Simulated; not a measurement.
# AsLi: ladder of basis sets, by script

The task is a ladder of basis sets, for AsLi.

Computed with an electronic-structure code, driven from Python. The levels of theory stand in the script.

## (1) The system

Bond lengths: Li1–As2 2.460 Å.

The script holds or builds the structure itself.

## (2) Script

run_basis.py

```python
"""Basis-set convergence for AsLi."""

import dft as az


def main() -> None:
    geometry = (
        az.Crystal.molecule()
        .atom("Li", [0.0, 0.0, 0.0])
        .atom("As", [0.0, 0.0, 2.46])
    )

    calc = geometry.calculation().functional("hf").spin("collinear", total=2)

    energies = {}
    for basis in ["def2-SVP", "def2-SVPD", "def2-TZVP", "def2-TZVPP"]:
        report = calc.basis(gaussian=basis).run().report
        size = report["n_frozen"] + report["n_occupied"][0] + report["n_virtual"][0]
        energies[basis] = (report["reference_energy_ev"] / 27.211386246, report["free_energy_ev"] / 27.211386246)
        print(f"{basis:14s} {size:4d} orbitals  reference {energies[basis][0]:14.6f} Ha  total {energies[basis][1]:14.6f} Ha")

    last = energies["def2-TZVPP"][1]
    for basis, (_, total) in energies.items():
        print(f"{basis:14s} lies {27.211386 * (total - last):9.4f} eV above def2-TZVPP")


if __name__ == "__main__":
    main()
```

## (3) The input behind the calls

The package turns the script's settings into the engine's input (first run):

```yaml
crystal:
  periodic: [false, false, false]
  atoms:
    - { symbol: Li, position_ang: [0.0, 0.0, 0.0] }
    - { symbol: As, position_ang: [0.0, 0.0, 2.46] }
basis:
  gaussian:
    orbitals: def2-SVP
hamiltonian:
  xc: hf
magnetization:
  spin_polarized: true
  initial_magnetization: 2.0
```

## (4) Running it

On the command line:

```console
$ python run_basis.py
```

Log:

```text
def2-SVP         41 orbitals  reference   -2241.364795 Ha  total   -2241.364795 Ha
def2-SVPD        50 orbitals  reference   -2241.367898 Ha  total   -2241.367898 Ha
def2-TZVP        62 orbitals  reference   -2241.650614 Ha  total   -2241.650614 Ha
def2-TZVPP       67 orbitals  reference   -2241.650917 Ha  total   -2241.650917 Ha
def2-SVP       lies    7.7858 eV above def2-TZVPP
def2-SVPD      lies    7.7013 eV above def2-TZVPP
def2-TZVP      lies    0.0082 eV above def2-TZVPP
def2-TZVPP     lies    0.0000 eV above def2-TZVPP
```

Wall time 4.7 s (1 thread of Arm Neoverse V2, shared host); peak memory 0.17 GiB.

## (5) What changed from run to run

The engine's inputs for the other runs:

Run 2, against run 1:

```diff
@@ -8 +8 @@
-    orbitals: def2-SVP
+    orbitals: def2-SVPD
```

Run 3, against run 1:

```diff
@@ -8 +8 @@
-    orbitals: def2-SVP
+    orbitals: def2-TZVP
```

Run 4, against run 1:

```diff
@@ -8 +8 @@
-    orbitals: def2-SVP
+    orbitals: def2-TZVPP
```

## (6) The engine's runs

From the records of these 4 runs:

| run | basis | energy (eV) | <S²> | SCF cycles | CPU time (s) |
| --- | --- | --- | --- | --- | --- |
| 1 | def2-SVP | -60990.6431 | 2.02 | 104 | 0.69 |
| 2 | def2-SVPD | -60990.7276 | 2.02 | 100 | 0.91 |
| 3 | def2-TZVP | -60998.4207 | 2.02 | 80 | 1.1 |
| 4 | def2-TZVPP | -60998.4289 | 2.01 | 113 | 1.6 |

## (7) Outcome

```
                           quantity                      value
                      runs compared                          4
change of the total from set to set  -0.084, -7.693, -0.008 eV
```

What this shows: Against def2-SVP: def2-SVPD -3.1 mHa, def2-TZVP -285.8 mHa and def2-TZVPP -286.1 mHa. The last step alone is -0.30 mHa (these two sets differ little on atoms other than hydrogen). From the first set to the last the time grows from 0.7 to 1.6 s. The drop along the ladder measures the basis error, and is no property of the molecule. The geometry is a force-field or estimated start, not a minimum of this method, and the last set is no limit. Much of the fall in a total is atomic energy, which cancels in bond and reaction energies. The run takes the species as open-shell (spin multiplicity 3), which needn't be its ground state. The spin state was assumed, and another may lie lower.
